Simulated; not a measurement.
Debugging a ladder of methods at one geometry of BH₅O₂Sn, SMILES [BH2][SnH]([OH])[OH] (unnamed code's Python interface).

Script `bh5o2sn.py`:
```python
'''BH5O2Sn at several levels of theory.'''

import warnings

import dft as az

warnings.simplefilter('ignore', az.DeckWarning)

geometry = (
    az.Crystal.molecule()
    .atom('B', (-0.6613, 1.0393, -1.213))
    .atom('Sn', (0.3772, -0.1848, 0.2312))
    .atom('O', (0.8084, -1.9115, -0.6274))
    .atom('O', (-0.6931, -0.4933, 1.8103))
    .atom('H', (-0.9238, 0.6721, -2.3307))
    .atom('H', (-1.0769, 2.1779, -0.9123))
    .atom('H', (1.8742, 0.6351, 0.7356))
    .atom('H', (1.3534, -2.3993, 0.0889))
    .atom('H', (-0.9695, 0.4182, 2.2004))
)

calculation = geometry.calculation().basis(gaussian='def2-SVP')

methods = ['mp2', 'ccsd', 'ccsd_t']
batch = az.Session.batch([calculation.correlation(m).input() for m in methods])
reports = sorted(batch.execute().molecular_reports, key=lambda each: each['member'])
print(f'Hartree-Fock reference {reports[0]["reference_energy_ev"] / 27.211386246:.6f} Ha')
best = reports[-1]['free_energy_ev'] - reports[-1]['reference_energy_ev']
for method, each in zip(methods, reports):
    gained = each['free_energy_ev'] - each['reference_energy_ev']
    print(f'{method:8s} total {each["free_energy_ev"] / 27.211386246:.6f} Ha  correlation {gained:9.4f} eV  ({100 * gained / best:.1f} % of the last)')
```

`python bh5o2sn.py` gives:
```text
Traceback (most recent call last):
  File "bh5o2sn.py", line 26, in <module>
    reports = sorted(batch.execute().molecular_reports, key=lambda each: each['member'])
                     ^^^^^^^^^^^^^
AttributeError: 'dft.Session' object has no attribute 'execute'
```

What is wrong, and how is it mended?

The fault: a session has to be planned before it's executed. Mended:

```diff
--- before
+++ after
@@ -25,3 +25,3 @@
 batch = az.Session.batch([calculation.correlation(m).input() for m in methods])
-reports = sorted(batch.execute().molecular_reports, key=lambda each: each['member'])
+reports = sorted(batch.plan().execute().molecular_reports, key=lambda each: each['member'])
 print(f'Hartree-Fock reference {reports[0]["reference_energy_ev"] / 27.211386246:.6f} Ha')
```

The mended script runs so:

Running `python bh5o2sn.py` prints:
```text
Hartree-Fock reference -390.473955 Ha
mp2      total -391.055375 Ha  correlation  -15.8213 eV  (91.8 % of the last)
ccsd     total -391.091919 Ha  correlation  -16.8157 eV  (97.6 % of the last)
ccsd_t   total -391.106969 Ha  correlation  -17.2252 eV  (100.0 % of the last)
```

What to keep in mind:
- Total energies depend on the basis set; only differences at equal settings carry meaning.
- The geometry is a force-field or estimated start, not a minimum of this method, and the basis set is short of its limit. A lower total doesn't mark the better method: functionals have no common bound, and MP2 and coupled cluster aren't variational.
- def2 sets replace the cores of elements past krypton by effective core potentials.
- Inner cores stay frozen; a filled d shell under the valence of the heavier atoms is correlated with it.

Timing: of two timed runs behind this (inputs of 9 atoms; 1 unconverged or failed), the shorter lasted 0.5 s of wall time and the longer 27 s, on one thread of Arm Neoverse V1. The hosts were shared with other jobs. The program was a development build.
